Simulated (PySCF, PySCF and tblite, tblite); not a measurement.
# C₇H₁₄: conformers and averaged spectra, part 2 of 3

PySCF and tblite. Atoms count from 0. The steps go on from the part before.

## 8. Single-point energy, conformer 2: PBE0/def2-TZVP in chloroform

The job: settings as JSON, then the geometry in Å.

```
{"job": {"xc": "PBE0", "basis": "def2-TZVP", "solvent": "chloroform", "kind": "sp"}, "charge": 0, "multiplicity": 1}
C      1.873277     0.252333    -0.813509
C      1.034994     0.455502     0.445475
C      0.517151    -0.868579     1.022646
C     -0.590748    -1.491190     0.176907
C     -1.740610    -0.511893    -0.037141
C     -1.248145     0.802415    -0.634571
C     -0.138895     1.416384     0.215584
H      1.296120    -0.201244    -1.634128
H      2.731496    -0.408540    -0.613639
H      2.268247     1.211709    -1.183341
H      1.695730     0.912467     1.202999
H      1.353005    -1.577946     1.144757
H      0.121446    -0.679335     2.036812
H     -0.956744    -2.413640     0.656761
H     -0.186377    -1.799558    -0.803443
H     -2.516784    -0.961233    -0.678056
H     -2.223024    -0.305876     0.936042
H     -2.083185     1.514952    -0.735204
H     -0.878825     0.621510    -1.659491
H      0.224789     2.351438    -0.242904
H     -0.561839     1.697269     1.196974
```

The log of the run:

```text
coarse grid: 16288 points
cycle   1  E = -274.9008563562  dE =  5.697e-01  |g| = 4.637e-01  |ddm| = 3.097e+00
cycle   2  E = -274.8721746514  dE =  2.868e-02  |g| = 5.828e-01  |ddm| = 9.416e-01
cycle   3  E = -274.9598075554  dE = -8.763e-02  |g| = 5.118e-02  |ddm| = 5.625e-01
cycle   4  E = -274.9603082948  dE = -5.007e-04  |g| = 2.039e-02  |ddm| = 5.325e-02
cycle   5  E = -274.9603952482  dE = -8.695e-05  |g| = 6.262e-03  |ddm| = 1.637e-02
cycle   6  E = -274.9604043296  dE = -9.081e-06  |g| = 4.870e-04  |ddm| = 4.363e-03
final grid: 153664 points
cycle   7  E = -274.9443824798  dE = -1.237e-04  |g| = 9.699e-03  |ddm| = 1.588e-01
cycle   8  E = -274.9443688493  dE =  1.363e-05  |g| = 1.213e-02  |ddm| = 2.353e-02
cycle   9  E = -274.9444061204  dE = -3.727e-05  |g| = 8.850e-04  |ddm| = 1.025e-02
cycle  10  E = -274.9444062884  dE = -1.680e-07  |g| = 2.557e-04  |ddm| = 1.295e-03
cycle  11  E = -274.9444063016  dE = -1.316e-08  |g| = 9.542e-05  |ddm| = 3.228e-04
cycle  12  E = -274.9444063037  dE = -2.121e-09  |g| = 7.865e-06  |ddm| = 9.605e-05
cycle  13  E = -274.9444063037  dE = -1.398e-11  |g| = 2.876e-06  |ddm| = 1.635e-05
converged SCF energy = -274.9444063037
```

Run time: 42 s. Hardware: 1 thread of Intel Xeon Platinum 8259CL at 2.50GHz, shared host; peak memory 1.3 GiB.

This run: HOMO -8.09 eV, LUMO 1.14 eV; dipole 0.08 D.

## 9. Couplings, conformer 1: B3LYP/pcSseg-1+pcJ-1

The job: settings as JSON, then the geometry in Å.

```
{"job": {"xc": "B3LYP", "basis": {"default": "pcSseg-1", "H": "pcJ-1"}, "nuclei": ["H", "F", "P", "Si", "B"], "kind": "j"}, "charge": 0, "multiplicity": 1}
C      2.403619     0.383509     0.110517
C      0.977850     0.050506    -0.301602
C      0.059311     1.270044    -0.208855
C     -1.376833     0.944734    -0.604219
C     -1.932734    -0.213019     0.217757
C     -1.030720    -1.438951     0.124519
C      0.404409    -1.106700     0.517715
H      3.066810    -0.490168     0.009939
H      2.440887     0.709934     1.163512
H      2.821425     1.196449    -0.504141
H      0.992132    -0.271356    -1.361462
H      0.075975     1.644903     0.832154
H      0.455823     2.086369    -0.836089
H     -1.404646     0.674050    -1.675452
H     -2.015033     1.836834    -0.494664
H     -2.010772     0.099032     1.275319
H     -2.955996    -0.461420    -0.108339
H     -1.042726    -1.818789    -0.913370
H     -1.421310    -2.253794     0.755896
H      0.435277    -0.829053     1.588452
H      1.048332    -1.996173     0.411940
```

The log of the run:

```text
coarse grid: 16288 points
cycle   1  E = -275.0480006672  dE =  5.074e-01  |g| = 5.202e-01  |ddm| = 3.375e+00
cycle   2  E = -274.9971680358  dE =  5.083e-02  |g| = 6.892e-01  |ddm| = 1.106e+00
cycle   3  E = -275.1236685618  dE = -1.265e-01  |g| = 5.919e-02  |ddm| = 6.848e-01
cycle   4  E = -275.1243215219  dE = -6.530e-04  |g| = 2.377e-02  |ddm| = 8.036e-02
cycle   5  E = -275.1244429649  dE = -1.214e-04  |g| = 7.061e-03  |ddm| = 2.153e-02
cycle   6  E = -275.1244547748  dE = -1.181e-05  |g| = 5.904e-04  |ddm| = 5.760e-03
cycle   7  E = -275.1244548495  dE = -7.466e-08  |g| = 2.360e-04  |ddm| = 7.785e-04
final grid: 153664 points
cycle   8  E = -275.1849777897  dE = -6.116e-05  |g| = 6.289e-03  |ddm| = 3.388e-02
cycle   9  E = -275.1849702038  dE =  7.586e-06  |g| = 8.282e-03  |ddm| = 1.266e-02
cycle  10  E = -275.1849880587  dE = -1.785e-05  |g| = 5.626e-04  |ddm| = 7.589e-03
cycle  11  E = -275.1849881200  dE = -6.128e-08  |g| = 2.252e-04  |ddm| = 7.942e-04
cycle  12  E = -275.1849881312  dE = -1.121e-08  |g| = 5.523e-05  |ddm| = 1.841e-04
cycle  13  E = -275.1849881319  dE = -7.229e-10  |g| = 5.198e-06  |ddm| = 4.914e-05
converged SCF energy = -275.1849881319

Indirect spin-spin couplings (Hz)
  i      j    bonds     total        FC       PSO       DSO        SD
  7 H    8 H    2    -13.857   -13.759     2.225    -2.323         -
  7 H    9 H    2    -13.907   -13.787     2.312    -2.431         -
  7 H   10 H    3      3.767     3.836     0.134    -0.203         -
  7 H   11 H    4     -0.444    -0.225     1.213    -1.432         -
  7 H   12 H    4     -0.318    -0.099     1.189    -1.408         -
  7 H   13 H    5     -0.257    -0.128     0.757    -0.886         -
  7 H   14 H    5      0.174     0.346     1.095    -1.268         -
  7 H   16 H    6     -0.162    -0.004     0.931    -1.089         -
  7 H   19 H    4     -0.324    -0.232     0.216    -0.309         -
  8 H    9 H    2    -13.861   -13.763     2.224    -2.322         -
  8 H   10 H    3     14.271    14.662     2.240    -2.630         -
  8 H   12 H    4     -0.378    -0.265     0.323    -0.436         -
  8 H   14 H    5     -0.193    -0.074     0.716    -0.834         -
  8 H   16 H    6     -0.159    -0.002     0.882    -1.040         -
  8 H   18 H    5     -0.193    -0.074     0.716    -0.834         -
  8 H   20 H    4     -0.378    -0.265     0.321    -0.434         -
  9 H   10 H    3      3.748     3.817     0.136    -0.206         -
  9 H   11 H    4     -0.324    -0.231     0.214    -0.307         -
  9 H   16 H    6     -0.162    -0.004     0.931    -1.089         -
  9 H   17 H    5     -0.257    -0.128     0.757    -0.886         -
  9 H   18 H    5      0.174     0.347     1.095    -1.268         -
  9 H   19 H    4     -0.444    -0.225     1.212    -1.431         -
  9 H   20 H    4     -0.319    -0.100     1.191    -1.409         -
 10 H   11 H    3     12.353    12.730     2.155    -2.533         -
 10 H   12 H    3      3.817     3.834    -0.034     0.016         -
 10 H   14 H    4     -0.555    -0.346     1.174    -1.382         -
 10 H   15 H    5     -0.235     0.006     1.157    -1.398         -
 10 H   18 H    4     -0.554    -0.346     1.174    -1.383         -
 10 H   19 H    3     12.356    12.734     2.156    -2.533         -
 10 H   20 H    3      3.820     3.837    -0.033     0.016         -
 11 H   12 H    2    -14.634   -14.673     1.682    -1.643         -
 11 H   13 H    3     14.186    14.570     2.183    -2.567         -
 11 H   14 H    3      4.102     4.154     0.054    -0.105         -
 11 H   16 H    4     -0.558    -0.337     1.217    -1.438         -
 11 H   17 H    5     -0.254    -0.003     1.202    -1.453         -
 11 H   20 H    4     -0.524    -0.301     1.243    -1.466         -
 12 H   13 H    3      4.019     4.065     0.046    -0.092         -
 12 H   14 H    3      3.394     3.482     0.175    -0.263         -
 12 H   15 H    4     -0.580    -0.360     1.209    -1.430         -
 12 H   16 H    4      1.321     1.534     1.436    -1.649         -
 12 H   18 H    5      0.310     0.568     1.440    -1.698         -
 12 H   19 H    4     -0.524    -0.301     1.243    -1.466         -
 12 H   20 H    4      1.938     2.174     1.498    -1.734         -
 13 H   14 H    2    -14.828   -14.822     1.850    -1.856         -
 13 H   15 H    3     14.205    14.599     2.230    -2.624         -
 13 H   16 H    3      4.108     4.167     0.102    -0.161         -
 13 H   17 H    4     -0.152    -0.326    -1.220     1.394         -
 13 H   18 H    4     -0.564    -0.337     1.244    -1.470         -
 13 H   19 H    5     -0.253    -0.003     1.202    -1.453         -
 14 H   15 H    3      4.125     4.184     0.099    -0.159         -
 14 H   16 H    3      3.231     3.334     0.253    -0.357         -
 14 H   17 H    4     -0.565    -0.338     1.244    -1.471         -
 14 H   18 H    4      1.497     1.714     1.464    -1.682         -
 14 H   20 H    5      0.312     0.570     1.440    -1.698         -
 15 H   16 H    2    -14.747   -14.737     1.865    -1.875         -
 15 H   17 H    3     14.205    14.598     2.230    -2.624         -
 15 H   18 H    3      4.122     4.181     0.099    -0.159         -
 15 H   20 H    4     -0.581    -0.360     1.209    -1.430         -
 16 H   17 H    3      4.108     4.167     0.102    -0.161         -
 16 H   18 H    3      3.235     3.338     0.252    -0.355         -
 16 H   19 H    4     -0.558    -0.337     1.217    -1.438         -
 16 H   20 H    4      1.317     1.530     1.436    -1.649         -
 17 H   18 H    2    -14.826   -14.820     1.850    -1.856         -
 17 H   19 H    3     14.188    14.572     2.183    -2.567         -
 17 H   20 H    3      4.020     4.066     0.046    -0.092         -
 18 H   19 H    3      4.101     4.152     0.054    -0.105         -
 18 H   20 H    3      3.395     3.483     0.175    -0.263         -
 19 H   20 H    2    -14.637   -14.675     1.682    -1.643         -
```

Run time: 96 s. Hardware: 1 thread of Intel Xeon Platinum 8259CL at 2.50GHz, shared host; peak memory 1.2 GiB.

This run: HOMO -8.08 eV, LUMO 1.16 eV; dipole 0.11 D.

## 10. Couplings, conformer 2: B3LYP/pcSseg-1+pcJ-1

The job: settings as JSON, then the geometry in Å.

```
{"job": {"xc": "B3LYP", "basis": {"default": "pcSseg-1", "H": "pcJ-1"}, "nuclei": ["H", "F", "P", "Si", "B"], "kind": "j"}, "charge": 0, "multiplicity": 1}
C      1.873277     0.252333    -0.813509
C      1.034994     0.455502     0.445475
C      0.517151    -0.868579     1.022646
C     -0.590748    -1.491190     0.176907
C     -1.740610    -0.511893    -0.037141
C     -1.248145     0.802415    -0.634571
C     -0.138895     1.416384     0.215584
H      1.296120    -0.201244    -1.634128
H      2.731496    -0.408540    -0.613639
H      2.268247     1.211709    -1.183341
H      1.695730     0.912467     1.202999
H      1.353005    -1.577946     1.144757
H      0.121446    -0.679335     2.036812
H     -0.956744    -2.413640     0.656761
H     -0.186377    -1.799558    -0.803443
H     -2.516784    -0.961233    -0.678056
H     -2.223024    -0.305876     0.936042
H     -2.083185     1.514952    -0.735204
H     -0.878825     0.621510    -1.659491
H      0.224789     2.351438    -0.242904
H     -0.561839     1.697269     1.196974
```

The log of the run:

```text
coarse grid: 16288 points
cycle   1  E = -275.0438986405  dE =  4.999e-01  |g| = 5.246e-01  |ddm| = 3.355e+00
cycle   2  E = -274.9859956287  dE =  5.790e-02  |g| = 7.143e-01  |ddm| = 1.117e+00
cycle   3  E = -275.1202646099  dE = -1.343e-01  |g| = 6.217e-02  |ddm| = 7.008e-01
cycle   4  E = -275.1210196281  dE = -7.550e-04  |g| = 1.980e-02  |ddm| = 8.051e-02
cycle   5  E = -275.1210961694  dE = -7.654e-05  |g| = 8.096e-03  |ddm| = 1.958e-02
cycle   6  E = -275.1211115639  dE = -1.539e-05  |g| = 6.920e-04  |ddm| = 6.539e-03
cycle   7  E = -275.1211116874  dE = -1.235e-07  |g| = 1.806e-04  |ddm| = 1.115e-03
final grid: 153664 points
cycle   8  E = -275.1816516166  dE = -6.622e-05  |g| = 7.196e-03  |ddm| = 3.334e-02
cycle   9  E = -275.1816400657  dE =  1.155e-05  |g| = 9.841e-03  |ddm| = 1.447e-02
cycle  10  E = -275.1816649799  dE = -2.491e-05  |g| = 6.277e-04  |ddm| = 8.943e-03
cycle  11  E = -275.1816650632  dE = -8.326e-08  |g| = 1.787e-04  |ddm| = 8.698e-04
cycle  12  E = -275.1816650696  dE = -6.399e-09  |g| = 6.903e-05  |ddm| = 1.626e-04
cycle  13  E = -275.1816650707  dE = -1.112e-09  |g| = 7.308e-06  |ddm| = 5.791e-05
cycle  14  E = -275.1816650707  dE = -1.239e-11  |g| = 1.884e-06  |ddm| = 1.270e-05
converged SCF energy = -275.1816650707

Indirect spin-spin couplings (Hz)
  i      j    bonds     total        FC       PSO       DSO        SD
  7 H    8 H    2    -14.140   -14.078     2.066    -2.127         -
  7 H    9 H    2    -14.135   -14.074     2.066    -2.128         -
  7 H   10 H    3     16.045    16.433     2.220    -2.607         -
  7 H   11 H    4     -0.380    -0.272     0.161    -0.269         -
  7 H   12 H    4     -0.813    -0.540     1.373    -1.646         -
  7 H   13 H    5     -0.198    -0.083     0.668    -0.783         -
  7 H   14 H    5      0.259    -0.172    -2.419     2.850         -
  7 H   17 H    5     -0.198    -0.084     0.666    -0.780         -
  7 H   18 H    5      0.255    -0.181    -2.436     2.871         -
  7 H   19 H    4     -0.378    -0.271     0.156    -0.263         -
  7 H   20 H    4     -0.813    -0.539     1.373    -1.646         -
  8 H    9 H    2    -14.163   -14.052     2.241    -2.352         -
  8 H   10 H    3      4.153     4.225     0.124    -0.196         -
  8 H   12 H    4     -0.157     0.044     1.066    -1.266         -
  8 H   15 H    6     -0.189    -0.023     0.882    -1.049         -
  8 H   16 H    6     -0.183     0.001     1.021    -1.204         -
  8 H   17 H    5     -0.306    -0.094     1.244    -1.456         -
  8 H   18 H    5     -0.216    -0.101     0.652    -0.768         -
  8 H   20 H    4      1.756     1.978     1.439    -1.661         -
  9 H   10 H    3      4.189     4.260     0.120    -0.191         -
  9 H   12 H    4      1.746     1.968     1.438    -1.659         -
  9 H   13 H    5     -0.307    -0.095     1.244    -1.456         -
  9 H   14 H    5     -0.217    -0.101     0.655    -0.771         -
  9 H   15 H    6     -0.189    -0.023     0.884    -1.050         -
  9 H   16 H    6     -0.183     0.000     1.021    -1.204         -
  9 H   20 H    4     -0.157     0.043     1.066    -1.266         -
 10 H   11 H    3      2.539     2.605     0.163    -0.229         -
 10 H   12 H    3      5.445     5.410    -0.326     0.360         -
 10 H   13 H    4      0.313     0.518     1.400    -1.605         -
 10 H   14 H    4     -0.885    -0.633     1.334    -1.586         -
 10 H   15 H    5      0.584     0.841     1.426    -1.684         -
 10 H   17 H    4      0.321     0.526     1.402    -1.607         -
 10 H   18 H    4     -0.885    -0.633     1.335    -1.587         -
 10 H   19 H    3      2.539     2.606     0.164    -0.230         -
 10 H   20 H    3      5.437     5.403    -0.323     0.357         -
 11 H   12 H    2    -14.840   -14.854     1.740    -1.726         -
 11 H   13 H    3      3.267     3.350     0.159    -0.242         -
 11 H   14 H    3      4.076     4.122     0.012    -0.058         -
 11 H   15 H    4      1.386     1.601     1.439    -1.653         -
 11 H   16 H    4     -0.581    -0.362     1.204    -1.423         -
 11 H   17 H    5      0.412     0.670     1.451    -1.709         -
 11 H   19 H    4      2.038     2.274     1.503    -1.738         -
 11 H   20 H    4     -0.316    -0.100     1.223    -1.439         -
 12 H   13 H    3      4.499     4.546     0.033    -0.080         -
 12 H   14 H    3     15.001    15.385     2.176    -2.560         -
 12 H   15 H    4     -0.585    -0.361     1.224    -1.449         -
 12 H   18 H    5     -0.257     0.003     1.204    -1.463         -
 12 H   19 H    4     -0.315    -0.100     1.223    -1.438         -
 13 H   14 H    2    -15.181   -15.199     1.778    -1.760         -
 13 H   15 H    3      3.189     3.292     0.243    -0.345         -
 13 H   16 H    3      4.293     4.347     0.073    -0.126         -
 13 H   17 H    4      1.427     1.645     1.454    -1.671         -
 13 H   18 H    4     -0.597    -0.373     1.227    -1.451         -
 13 H   19 H    5      0.414     0.672     1.451    -1.709         -
 14 H   15 H    3      4.195     4.244     0.047    -0.096         -
 14 H   16 H    3     14.450    14.837     2.193    -2.580         -
 14 H   17 H    4     -0.600    -0.376     1.226    -1.450         -
 14 H   18 H    4     -0.156    -0.319    -1.246     1.409         -
 14 H   20 H    5     -0.257     0.003     1.204    -1.463         -
 15 H   16 H    2    -14.699   -14.689     1.847    -1.857         -
 15 H   17 H    3      3.207     3.310     0.241    -0.343         -
 15 H   18 H    3      4.174     4.223     0.048    -0.098         -
 15 H   19 H    4      1.387     1.602     1.439    -1.653         -
 15 H   20 H    4     -0.582    -0.358     1.224    -1.448         -
 16 H   17 H    3      4.275     4.330     0.075    -0.130         -
 16 H   18 H    3     14.451    14.839     2.193    -2.580         -
 16 H   19 H    4     -0.580    -0.361     1.203    -1.422         -
 17 H   18 H    2    -15.173   -15.192     1.778    -1.760         -
 17 H   19 H    3      3.290     3.372     0.157    -0.239         -
 17 H   20 H    3      4.462     4.510     0.037    -0.085         -
 18 H   19 H    3      4.056     4.102     0.014    -0.061         -
 18 H   20 H    3     14.992    15.376     2.176    -2.561         -
 19 H   20 H    2    -14.840   -14.854     1.740    -1.726         -
```

Wall time 85 s (1 thread of Intel Xeon Platinum 8259CL at 2.50GHz, shared host); peak memory 1.2 GiB.

In short: HOMO -8.06 eV, LUMO 0.98 eV; dipole 0.05 D.

## 11. The ensemble: properties at WP04/pcSseg-1 in chloroform

The job: settings as JSON, then the geometry in Å.

```
{"job": {"study": "conf", "smiles": "CC1CCCCC1", "search": {"seed": 1232, "n_embed": 90, "ff_keep": 14, "window": 3.0, "nmax": 8, "temps": [220, 260, 298.15, 340, 380], "t_ref": 298.15, "order": 0.002, "geom": true}, "level": {"nmr": {"xc": "WP04", "basis": "pcSseg-1", "solvent": "chloroform"}, "sp": {"xc": "PBE0", "basis": "def2-TZVP", "solvent": "chloroform"}, "j": {"xc": "B3LYP", "basis": {"default": "pcSseg-1", "H": "pcJ-1"}, "nuclei": ["H", "F", "P", "Si", "B"], "top": 4}}, "kind": "conf"}, "charge": 0, "multiplicity": 1}
C      2.403619     0.383509     0.110517
C      0.977850     0.050506    -0.301602
C      0.059311     1.270044    -0.208855
C     -1.376833     0.944734    -0.604219
C     -1.932734    -0.213019     0.217757
C     -1.030720    -1.438951     0.124519
C      0.404409    -1.106700     0.517715
H      3.066810    -0.490168     0.009939
H      2.440887     0.709934     1.163512
H      2.821425     1.196449    -0.504141
H      0.992132    -0.271356    -1.361462
H      0.075975     1.644903     0.832154
H      0.455823     2.086369    -0.836089
H     -1.404646     0.674050    -1.675452
H     -2.015033     1.836834    -0.494664
H     -2.010772     0.099032     1.275319
H     -2.955996    -0.461420    -0.108339
H     -1.042726    -1.818789    -0.913370
H     -1.421310    -2.253794     0.755896
H      0.435277    -0.829053     1.588452
H      1.048332    -1.996173     0.411940
```

The log of the run:

```text
conformer  sym    E(xTB)   E(DFT)   G(298.15 K)  weight  dipole/D
    1     Cs      0.000    0.000    0.000   0.9677    0.142
    2     Cs      1.322    1.818    2.014   0.0323    0.079

mean shielding (ppm) by class
class atoms           220 K      260 K   298.15 K      340 K      380 K
  0 C  0            147.849    147.898    147.958    148.033     148.11
  1 C  1            136.114     136.15    136.193    136.248    136.303
  2 C  2,6          135.476    135.501     135.53    135.567    135.604
  3 C  3,5          142.542    142.592    142.652    142.728    142.805
  4 C  4            142.922    142.914    142.905    142.894    142.882
  5 H  7,8,9          30.68     30.679     30.678     30.676     30.674
  6 H  10            30.507     30.503     30.497      30.49     30.482
  7 H  11,19         30.769     30.764     30.758     30.751     30.743
  8 H  12,20         30.185     30.186     30.186     30.187     30.188
  9 H  13,17         30.423     30.422     30.421      30.42     30.419
 10 H  14,18         30.094     30.095     30.097     30.098       30.1
 11 H  15            30.522     30.518     30.513     30.507     30.501
 12 H  16            30.157      30.16     30.164     30.168     30.173
```

The search (ETKDG and KDG, MMFF94s, GFN2-xTB) embedded 90 structures, kept 5 distinct ones after the force field and 2 after xTB; 2 were carried on (window 3.0 kcal/mol at the search's own energies). Energies: PBE0/def2-TZVP in chloroform with D3(BJ).

The conformers at 298 K:

```tsv
no.	group	mirror pair	ΔE xTB	ΔE DFT	ΔG	weight (%)	μ (D)	A, B, C (GHz)
1	Cs	no	0.00	0.00	0.00	96.8	0.14	4.23, 2.19, 1.60
2	Cs	no	1.32	1.82	2.01	3.2	0.08	3.51, 2.54, 1.93
```

Energies in kcal/mol. ΔG holds xTB vibrations and rotation, symmetry numbers and mirror pairs.

Weights (%) by temperature:

```tsv
no.	220 K	260 K	298 K	340 K	380 K
1	99.0	98.0	96.8	95.3	93.7
2	1.0	2.0	3.2	4.7	6.3
```

How the weights hang on the way they are made:

```tsv
scheme	1	2	mean μ (D)
DFT free energy	97	3	0.14
DFT energy, symmetry counted	96	4	0.14
DFT energy alone	96	4	0.14
xTB energy, symmetry counted	90	10	0.14
xTB free energy	93	7	0.14
lowest conformer only	100	0	0.14
equal weights	50	50	0.11
```

Shifts against references run at the same level (13C TMS 173.1, 1H TMS 31.55 ppm of shielding), by class of atoms, at 298 K:

```tsv
atoms	environment	no. 1	no. 2	average
C2, C6	sp3 CH2 in a ring	37.7	35.2	37.6
C1	sp3 CH in a ring	37.0	33.4	36.9
C3, C5	sp3 CH2 in a ring	30.6	25.6	30.5
C4	sp3 CH2 in a ring	30.2	30.9	30.2
C0	methyl carbon	25.3	20.4	25.2
H14, H18	hydrogen on an sp3 CH2 in a ring	1.45	1.35	1.45
H16	hydrogen on an sp3 CH2 in a ring	1.39	1.09	1.38
H12, H20	hydrogen on an sp3 CH2 in a ring	1.36	1.32	1.36
H13, H17	hydrogen on an sp3 CH2 in a ring	1.12	1.20	1.13
H10	hydrogen on an sp3 CH in a ring	1.04	1.51	1.05
H15	hydrogen on an sp3 CH2 in a ring	1.02	1.42	1.03
H7, H8, H9	hydrogen on a methyl carbon	0.87	0.98	0.87
H11, H19	hydrogen on an sp3 CH2 in a ring	0.77	1.26	0.79
```

Couplings (Hz, B3LYP/pcSseg-1+pcJ-1; one pair named for each class, the eight largest averages at most for each number of bonds), from conformers that hold 100 % of the weight:

```tsv
pair	bonds	no. 1	no. 2	average
H13–H14	2	-14.8	-15.2	-14.8
H15–H16	2	-14.8	-14.7	-14.8
H11–H12	2	-14.6	-14.8	-14.6
H7–H8	2	-13.9	-14.2	-13.9
H13–H15	3	14.2	3.2	13.8
H11–H13	3	14.2	3.3	13.8
H10–H11	3	12.3	2.5	12.0
H7–H10	3	7.3	8.1	7.3
H14–H15	3	4.1	4.2	4.1
H13–H16	3	4.1	4.3	4.1
H11–H14	3	4.1	4.1	4.1
H12–H13	3	4.0	4.5	4.0
H12–H20	4	1.9	0.0	1.9
H14–H18	4	1.5	-0.2	1.4
H12–H16	4	1.3	0.0	1.3
H12–H15	4	-0.6	-0.6	-0.6
H10–H14	4	-0.6	-0.9	-0.6
H13–H18	4	-0.6	-0.6	-0.6
H11–H16	4	-0.6	-0.6	-0.6
H11–H20	4	-0.5	-0.3	-0.5
```

Effective distances for nuclear Overhauser effects, ⟨r⁻⁶⟩^(−1/6) as a mean over all pairs of two classes, so longer than the nearest pair where a class holds remote atoms (Å): H15···H16 1.77; H11···H12 1.98; H13···H14 1.98; H10···H12 2.47; H13···H16 2.48; H14···H15 2.48; H14···H16 2.52; H7···H10 2.61.

(Continued in part 3 of 3.)
